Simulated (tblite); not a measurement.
**C2H2N2Si (Si(CN)2H2): GFN1-xTB**

Aim: the energy change on altering one bond length of C2H2N2Si (Si(CN)2H2) at GFN1-xTB, from 2 runs. 

The calculation is run with tblite 0.8.0.

19 further runs of the same task are left out: 19 set aside as unsound or not needed.

### Step 1. The molecule

C2H2N2Si: 7 atoms, total charge 0, spin state singlet. As SMILES, `[H][Si]([H])(C#N)C#N`. The shape is that of a GFN2-xTB optimisation.

Bond lengths: Si1–C2 1.868 Å, C2–N3 1.145 Å, Si1–C4 1.867 Å, C4–N5 1.145 Å, Si1–H6 1.461 Å, Si1–H7 1.461 Å. Angles: Si1–C2–N3 179.1°, C2–Si1–C4 103.5°, Si1–C4–N5 179.1°, C2–Si1–H6 108.9°, C2–Si1–H7 109.0°, C4–Si1–H6 109.0°, C4–Si1–H7 109.0°, H6–Si1–H7 116.7°.

### Step 2. Energy and forces at GFN1-xTB

The input, run.py:

```python
import json
import numpy as np
from ase import Atoms
from tblite.ase import TBLite
from ase.units import Hartree
from ase.units import Debye

atoms = Atoms(
    symbols=["Si", "C", "N", "C", "N", "H", "H"],
    positions=[
        [-0.523020, 0.011740, -0.368690],
        [-0.422170, -0.008860, 1.496220],
        [-0.377540, -0.020110, 2.639890],
        [1.265660, -0.012870, -0.902500],
        [2.357580, -0.024740, -1.246050],
        [-1.128600, 1.270950, -0.796380],
        [-1.171930, -1.216100, -0.822480],
    ],
)
start = atoms.get_positions()

atoms.calc = TBLite(method="GFN1-xTB", accuracy=0.1, spin_polarization=1.0)
print(f"Energy: {atoms.get_potential_energy() / Hartree:.6f} Eh")
print(f"Dipole: {np.linalg.norm(atoms.get_dipole_moment()) / Debye:.4f} D")
print("Charges:", np.round(atoms.get_charges(), 4))
print("Forces (eV/angstrom):")
for a, F in zip(atoms, atoms.get_forces()):
    print(f"{a.symbol:<2} {F[0]:11.6f} {F[1]:11.6f} {F[2]:11.6f}")
json.dump(dict(energy=atoms.get_potential_energy(), forces=atoms.get_forces().tolist(), dipole=atoms.get_dipole_moment().tolist(), charges=atoms.get_charges().tolist(),
               symbols=atoms.get_chemical_symbols(), start=start.tolist(), final=atoms.positions.tolist()), open("results.json", "w"))
```

Run with:

```
python run.py
```

What it wrote:

```text
------------------------------------------------------------
  cycle        total energy    energy error   density error
------------------------------------------------------------
      1     -13.21405873976  -1.3455688E+01   4.3499657E-01
      2     -13.35640962824  -1.4235089E-01   3.5118538E-01
      3     -13.46148987091  -1.0508024E-01   1.7072508E-01
      4     -13.46229097082  -8.0109991E-04   2.1160628E-02
      5     -13.46265972477  -3.6875396E-04   1.5774689E-02
      6     -13.46367160023  -1.0118755E-03   1.1691788E-03
      7     -13.46367185846  -2.5822596E-07   1.2549717E-04
      8     -13.46367189208  -3.3620779E-08   4.4858291E-05
      9     -13.46367189467  -2.5925804E-09   2.6187756E-05
     10     -13.46367189618  -1.5090187E-09   1.7586108E-05
     11     -13.46367189730  -1.1218955E-09   7.1620864E-07
------------------------------------------------------------

 total:                                   0.009 sec
Energy: -13.463672 Eh
Dipole: 3.6883 D
Charges: [ 0.291   0.1282 -0.2278  0.1284 -0.2276 -0.0461 -0.0461]
Forces (eV/angstrom):
Si    0.241957   -0.003765    0.187602
C    -0.208467    0.022317   -1.960507
N     0.093797   -0.018485    1.766515
C    -1.883820    0.025532    0.454194
N     1.677251   -0.020594   -0.501741
H     0.035731   -0.257433    0.024516
H     0.043551    0.252428    0.029421
```

It took 0.31 s on 1 thread of Intel Xeon at 2.70GHz, shared host.

### Step 3. The distorted shape

The input, geom.xyz:

```xyz
7

Si    -0.791305     0.015431    -0.288624
C     -0.690455    -0.005169     1.576286
N     -0.645825    -0.016419     2.719956
C      1.265660    -0.012870    -0.902500
N      2.357580    -0.024740    -1.246050
H     -1.396885     1.274641    -0.716314
H     -1.440215    -1.212409    -0.742414
```

The input, script.py:

```python
"""GFN1-xTB energy and gradient with ASE"""
import json
import numpy as np
from ase.io import read
from tblite.ase import TBLite
from ase.units import Debye

atoms = read("geom.xyz")
start = atoms.get_positions()

atoms.calc = TBLite(method="GFN1-xTB", charge=0, accuracy=0.1, spin_polarization=1.0)
print(f"Energy: {atoms.get_potential_energy():.6f} eV")
print(f"Dipole: {np.linalg.norm(atoms.get_dipole_moment()) / Debye:.4f} D")
for a, q in zip(atoms, atoms.get_charges()):
    print(f"{a.symbol}{a.index + 1} {q:+.4f}")
print("Forces (eV/angstrom):")
for a, F in zip(atoms, atoms.get_forces()):
    print(f"{a.symbol:<2} {F[0]:11.6f} {F[1]:11.6f} {F[2]:11.6f}")
json.dump(dict(energy=atoms.get_potential_energy(), forces=atoms.get_forces().tolist(), dipole=atoms.get_dipole_moment().tolist(), charges=atoms.get_charges().tolist(),
               symbols=atoms.get_chemical_symbols(), start=start.tolist(), final=atoms.positions.tolist()), open("results.json", "w"))
```

Run with:

```
python script.py
```

What it wrote:

```text
------------------------------------------------------------
  cycle        total energy    energy error   density error
------------------------------------------------------------
      1     -13.20090425018  -1.3430595E+01   4.3252149E-01
      2     -13.35303145504  -1.5212720E-01   3.3840709E-01
      3     -13.44200636243  -8.8974907E-02   1.6659145E-01
      4     -13.44318451664  -1.1781542E-03   2.0976292E-02
      5     -13.44402494210  -8.4042545E-04   8.4140958E-03
      6     -13.44435542026  -3.3047817E-04   1.6823019E-03
      7     -13.44434579981   9.6204553E-06   1.6990518E-03
      8     -13.44435682710  -1.1027290E-05   5.3818508E-05
      9     -13.44435682848  -1.3814159E-09   3.4933970E-05
     10     -13.44435683262  -4.1440540E-09   1.5143534E-05
     11     -13.44435683345  -8.2360074E-10   3.7213226E-06
     12     -13.44435683350  -5.2759574E-11   1.0432812E-07
------------------------------------------------------------

 total:                                   0.007 sec
Energy: -365.839584 eV
Dipole: 4.4668 D
Si1 +0.3267
C2 +0.1318
N3 -0.2238
C4 +0.0991
N5 -0.2543
H6 -0.0398
H7 -0.0397
Forces (eV/angstrom):
Si    2.525516   -0.035279   -0.467722
C    -0.062818    0.020688   -2.046514
N     0.070005   -0.018108    1.770106
C    -3.917081    0.054983    1.098229
N     1.078925   -0.014258   -0.318261
H     0.149313   -0.230372   -0.020047
H     0.156140    0.222346   -0.015791
```

It took 1 s on 1 thread of Intel Xeon at 2.70GHz, shared host.

### Step 4. What came out

At GFN1-xTB:

```
                                                          quantity         value
                                         first shape: total energy  -13.46367 Eh
                                        first shape: dipole moment        3.69 D
                             first shape: largest force on an atom    1.972 eV/Å
                                     distorted shape: total energy  -13.44436 Eh
                                    distorted shape: dipole moment        4.47 D
                         distorted shape: largest force on an atom    4.068 eV/Å
energy change with the Si1–C4 bond stretched from 1.867 to 2.147 Å      0.526 eV
```

What this shows: With the Si1–C4 bond stretched from 1.867 to 2.147 Å the energy rises by 0.53 eV (50.7 kJ/mol). The first shape isn't relaxed at this level, so the change isn't measured from a minimum. The largest force (first shape) is 1.97 eV/Å: the shape isn't a stationary point for this species at this level. Mulliken charges (first shape) run from -0.23 on N3 to +0.29 on Si1. Mulliken charges (distorted shape) run from -0.25 on N5 to +0.33 on Si1.
